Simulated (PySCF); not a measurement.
# C₅H₁₁BO₂: a tour of settings, part 2 of 2

PySCF 2.14.0. Atoms count from 0. Earlier steps stand in the parts before.

**6. J couplings: HF/pcseg-1**

Job settings and geometry (Å):

```
{"job": {"kind": "j", "xc": "HF", "basis": "pcseg-1", "scf": {"conv": 1e-08}}, "charge": 0, "multiplicity": 1}
C     -2.863169    -0.090066    -0.641688
C     -1.936901    -0.728747     0.049807
C     -0.948410    -0.078358     0.964031
B      0.531250    -0.191427     0.332880
O      1.285365     0.857327    -0.096301
C      0.896886     2.206019    -0.035126
O      1.034898    -1.437205     0.218596
C      2.291458    -1.722097    -0.356539
H     -3.539165    -0.606612    -1.301785
H     -2.989825     0.978772    -0.572573
H     -1.829181    -1.800820    -0.042384
H     -1.240114     0.956239     1.145534
H     -0.961647    -0.606049     1.919178
H      0.730228     2.521418     0.998699
H     -0.015099     2.378415    -0.612281
H      1.709113     2.796904    -0.461456
H      2.930660    -0.838717    -0.366807
H      2.145636    -2.072010    -1.381544
H      2.758214    -2.513736     0.232297
```

Method: HF/pcseg-1 indirect spin-spin coupling, non-relativistic, gas phase.

Log:

```text
final grid: 148760 points
cycle   1  E = -369.9976059476  dE =  1.619e+00  |g| = 6.911e-01  |ddm| = 3.895e+00
cycle   2  E = -370.1039659327  dE = -1.064e-01  |g| = 3.413e-01  |ddm| = 7.121e-01
cycle   3  E = -370.1263031467  dE = -2.234e-02  |g| = 8.271e-02  |ddm| = 2.594e-01
cycle   4  E = -370.1282273548  dE = -1.924e-03  |g| = 1.441e-02  |ddm| = 9.684e-02
cycle   5  E = -370.1282956363  dE = -6.828e-05  |g| = 3.250e-03  |ddm| = 1.994e-02
cycle   6  E = -370.1283012330  dE = -5.597e-06  |g| = 8.701e-04  |ddm| = 7.071e-03
cycle   7  E = -370.1283016596  dE = -4.266e-07  |g| = 2.320e-04  |ddm| = 2.227e-03
cycle   8  E = -370.1283016922  dE = -3.260e-08  |g| = 7.890e-05  |ddm| = 6.266e-04
cycle   9  E = -370.1283016948  dE = -2.586e-09  |g| = 2.163e-05  |ddm| = 1.719e-04
converged SCF energy = -370.1283016948

Indirect spin-spin couplings (Hz)
  i      j    bonds     total        FC       PSO       DSO        SD
  0 C    1 C    1    259.223   269.345   -10.260     0.137         -
  0 C    2 C    2    -37.364   -36.977    -0.347    -0.041         -
  0 C    3 B    3     34.921    33.881     0.046    -0.007     1.000
  0 C    4 O    4     -0.480    -0.474    -0.017     0.012         -
  0 C    6 O    4      0.769     0.771    -0.020     0.017         -
  0 C    8 H    1    256.460   255.854     0.031     0.575         -
  0 C    9 H    1    251.100   250.455     0.022     0.624         -
  0 C   10 H    2    -78.337   -76.514    -1.288    -0.534         -
  0 C   11 H    3     14.016    14.354    -0.380     0.042         -
  0 C   12 H    3     60.323    60.543     0.194    -0.415         -
  0 C   17 H    6      0.228     0.242     0.068    -0.082         -
  1 C    2 C    1    102.666   103.721    -1.275     0.220         -
  1 C    3 B    2    -38.741   -37.797    -0.078     0.116    -0.982
  1 C    4 O    3      0.064     0.122    -0.066     0.008         -
  1 C    6 O    3     -1.176    -1.206     0.056    -0.026         -
  1 C    7 C    4     -0.466    -0.452     0.024    -0.037         -
  1 C    8 H    2    -82.378   -80.420    -1.422    -0.536         -
  1 C    9 H    2    -82.374   -80.285    -1.582    -0.507         -
  1 C   10 H    1    251.239   250.781    -0.396     0.854         -
  1 C   11 H    2    -19.847   -19.503    -0.258    -0.087         -
  1 C   12 H    2    -67.936   -67.881     0.002    -0.057         -
  2 C    3 B    1     96.733    96.807    -1.002     0.362     0.565
  2 C    4 O    2     -1.928    -2.305     0.386    -0.008         -
  2 C    5 C    3      1.749     1.766    -0.042     0.025         -
  2 C    6 O    2     -9.784   -10.030     0.270    -0.024         -
  2 C    7 C    3      2.588     2.625     0.034    -0.072         -
  2 C    8 H    3     26.296    26.535     0.221    -0.460         -
  2 C    9 H    3     22.018    22.136    -0.138     0.020         -
  2 C   10 H    2    -15.173   -15.068     0.074    -0.179         -
  2 C   11 H    1    157.963   156.070     0.953     0.940         -
  2 C   12 H    1    169.746   167.849     1.004     0.893         -
  2 C   15 H    4     -0.181    -0.076     0.190    -0.295         -
  2 C   16 H    4     -0.457    -0.362     0.136    -0.231         -
  2 C   17 H    4     -0.558    -0.487     0.154    -0.224         -
  2 C   18 H    4     -0.585    -0.506     0.164    -0.243         -
  3 B    4 O    1    -37.247   -41.533     4.467    -0.199     0.018
  3 B    5 C    2     -0.913    -0.768    -0.082    -0.060    -0.003
  3 B    6 O    1    -36.536   -40.757     4.480    -0.195    -0.065
  3 B    7 C    2     -3.689    -3.533    -0.067    -0.073    -0.015
  3 B    8 H    4    -15.492   -15.429     0.144    -0.202    -0.006
  3 B    9 H    4    -15.234   -15.264     0.014     0.010     0.006
  3 B   10 H    3     14.918    14.903    -0.138     0.190    -0.037
  3 B   11 H    2    -11.535   -11.580    -0.207     0.173     0.079
  3 B   12 H    2    -21.475   -21.718    -0.130     0.215     0.159
  3 B   13 H    3      0.587     0.728    -0.128    -0.009    -0.003
  3 B   14 H    3      0.647     0.784    -0.144     0.008    -0.002
  3 B   15 H    3      7.516     7.705     0.453    -0.675     0.033
  3 B   16 H    3      2.858     3.071    -0.273     0.090    -0.031
  3 B   17 H    3      1.180     1.386     0.179    -0.367    -0.019
  3 B   18 H    3      4.383     4.591     0.405    -0.621     0.009
  4 O    5 C    1    -12.911   -11.201    -1.587    -0.123         -
  4 O    7 C    3     -3.308    -3.414     0.126    -0.020         -
  4 O    8 H    5      0.213     0.189    -0.073     0.097         -
  4 O    9 H    5      0.198     0.216    -0.030     0.012         -
  4 O   11 H    3      0.024    -0.051     0.108    -0.034         -
  4 O   12 H    3     -0.802    -0.870    -0.075     0.143         -
  4 O   13 H    2     -1.749    -1.163    -0.700     0.113         -
  4 O   14 H    2     -1.652    -1.069    -0.691     0.108         -
  4 O   15 H    2     -7.083    -6.474    -0.681     0.072         -
  4 O   16 H    4      1.082     1.087     0.284    -0.289         -
  4 O   17 H    4      0.502     0.431     0.037     0.034         -
  4 O   18 H    4      0.369     0.248    -0.025     0.146         -
  5 C    6 O    3     -0.818    -0.899     0.030     0.050         -
  5 C   11 H    4      0.523     0.392    -0.205     0.336         -
  5 C   13 H    1    174.218   173.345     0.132     0.741         -
  5 C   14 H    1    174.914   174.045     0.120     0.749         -
  5 C   15 H    1    178.876   178.089     0.090     0.698         -
  5 C   16 H    5     -0.159    -0.086     0.065    -0.137         -
  5 C   18 H    5     -0.174    -0.052     0.188    -0.310         -
  6 O    7 C    1    -10.859    -9.253    -1.483    -0.124         -
  6 O    8 H    5     -0.374    -0.406    -0.038     0.069         -
  6 O    9 H    5     -0.425    -0.459    -0.058     0.092         -
  6 O   10 H    4      0.379     0.399     0.149    -0.168         -
  6 O   11 H    3     -4.709    -4.853    -0.041     0.184         -
  6 O   12 H    3     -0.856    -0.842     0.056    -0.070         -
  6 O   15 H    4      0.260     0.177    -0.096     0.179         -
  6 O   16 H    2     -0.331     0.290    -0.734     0.112         -
  6 O   17 H    2     -3.623    -3.031    -0.683     0.090         -
  6 O   18 H    2     -6.370    -5.785    -0.663     0.078         -
  7 C   11 H    4      0.953     1.088     0.200    -0.335         -
  7 C   12 H    4     -0.555    -0.444     0.154    -0.265         -
  7 C   16 H    1    176.616   175.756     0.087     0.773         -
  7 C   17 H    1    176.218   175.380     0.114     0.724         -
  7 C   18 H    1    177.342   176.537     0.101     0.704         -
  8 H    9 H    2    -39.644   -38.810     2.652    -3.486         -
  8 H   10 H    3     43.070    43.594     0.120    -0.644         -
  8 H   11 H    4     -5.345    -4.656     0.909    -1.598         -
  8 H   12 H    4    -27.323   -26.713     1.009    -1.620         -
  8 H   13 H    7     -0.275     0.008     0.495    -0.778         -
  8 H   15 H    7     -0.261     0.019     0.509    -0.789         -
  8 H   16 H    7     -0.242     0.012     0.445    -0.700         -
  8 H   17 H    7     -0.193    -0.092     0.127    -0.229         -
  8 H   18 H    7     -0.208     0.029     0.424    -0.661         -
  9 H   10 H    3     48.755    50.447     1.559    -3.251         -
  9 H   11 H    4     -4.246    -4.756    -1.136     1.646         -
  9 H   12 H    4    -27.034   -26.539     0.782    -1.278         -
  9 H   14 H    7      0.519     0.017    -1.053     1.555         -
  9 H   16 H    7     -0.218     0.013     0.390    -0.621         -
  9 H   17 H    7     -0.302    -0.107     0.297    -0.492         -
  9 H   18 H    7     -0.269     0.024     0.524    -0.817         -
 10 H   11 H    3     14.310    15.307     1.700    -2.696         -
 10 H   12 H    3     28.032    27.947     0.235    -0.150         -
 10 H   13 H    6     -0.322     0.004     0.634    -0.959         -
 10 H   14 H    6     -0.257     0.000     0.398    -0.655         -
 10 H   15 H    6     -0.328     0.050     0.709    -1.087         -
 10 H   16 H    6     -0.285    -0.008     0.575    -0.851         -
 10 H   17 H    6      0.150     0.098    -0.115     0.167         -
 11 H   12 H    2    -26.829   -26.537     1.681    -1.974         -
 11 H   13 H    5      0.402    -0.295    -1.351     2.048         -
 11 H   14 H    5      0.388    -0.254    -1.230     1.873         -
 11 H   15 H    5     -0.526    -0.190     0.643    -0.979         -
 11 H   16 H    5     -0.480    -0.125     0.624    -0.979         -
 11 H   17 H    5     -0.535    -0.124     0.744    -1.155         -
 11 H   18 H    5     -0.480    -0.059     0.781    -1.202         -
 12 H   14 H    5     -0.533    -0.212     0.658    -0.980         -
 12 H   15 H    5     -0.547    -0.083     0.894    -1.358         -
 12 H   16 H    5     -0.266     0.067     0.616    -0.950         -
 13 H   14 H    2    -21.044   -20.449     1.819    -2.413         -
 13 H   15 H    2    -22.544   -21.877     1.906    -2.573         -
 13 H   16 H    6     -0.201     0.023     0.372    -0.596         -
 13 H   17 H    6     -0.404    -0.006     0.740    -1.138         -
 13 H   18 H    6     -0.351    -0.017     0.585    -0.919         -
 14 H   15 H    2    -22.648   -21.978     1.891    -2.561         -
 14 H   16 H    6     -0.348    -0.048     0.551    -0.851         -
 14 H   17 H    6     -0.254    -0.013     0.381    -0.623         -
 14 H   18 H    6     -0.395     0.023     0.769    -1.187         -
 15 H   17 H    6     -0.233    -0.006     0.388    -0.614         -
 15 H   18 H    6     -0.302     0.021     0.590    -0.913         -
 16 H   17 H    2    -22.751   -22.160     1.819    -2.410         -
 16 H   18 H    2    -22.117   -21.456     1.894    -2.555         -
 17 H   18 H    2    -22.387   -21.728     1.979    -2.638         -
```

It took 24 s on 1 thread of Arm Neoverse V1, shared host; peak memory 0.77 GiB.

The run ended normally, but its values are not to be used for the molecule: the reference is near a triplet instability, so Fermi-contact and spin-dipole terms are unreliable. Its HOMO lies at -9.47 eV, against -6.97 eV in step 2 (PBE0/pcSseg-1), a different level, so the two don't compare directly.

**7. Results**

The summary covers parts 1 to 2.

| quantity | value |
| --- | --- |
| ¹³C shifts against TMS (PBE0/pcSseg-1, means over atoms taken as alike) | 146.1, 117.3, 53.8, 25.3 ppm |
| ¹H shifts against TMS (PBE0/pcSseg-1, means over atoms taken as alike) | 6.26, 5.17, 5.05, 3.91, 1.75 ppm |
| ¹¹B shifts against BF3·OEt2 (PBE0/pcSseg-1) | 26.1 ppm |
| ¹⁷O shifts against H2O (PBE0/pcSseg-1, means over atoms taken as alike) | 101.7 ppm |
| surface potential, least and greatest | -1.21 V and 0.82 V |
| lowest singlet (PBE0/def2-SVPD) | 6.49 eV (191 nm), f = 0.026 |
| brightest single state of those computed | state 2, 6.73 eV, f = 0.131 |
| lowest triplet | 4.38 eV |
| property runs in this session | 5, of which 0 failed and 1 gave unsound results |

Single values in the summary come from the first run of each kind that ended normally (PBE0/pcSseg-1; PBE0/def2-SVPD), which need not be the best level. C1 (alkene CH) lies farthest downfield among carbon, at 146.1 ppm; the olefinic region. The most deshielded hydrogen is H10 (hydrogen on an alkene CH), at 6.26 ppm: a vinylic proton, deshielded by the sp2 carbon and the C=C anisotropy. The first singlet state (HOMO→LUMO 0.61, HOMO→LUMO+1 0.24) lies at 6.49 eV and is weak; of the 6 states computed, the strongest absorption comes from state 2 at 6.73 eV. The lowest triplet lies 2.11 eV below the lowest singlet (triplets in Tamm-Dancoff, singlets in full TDDFT).
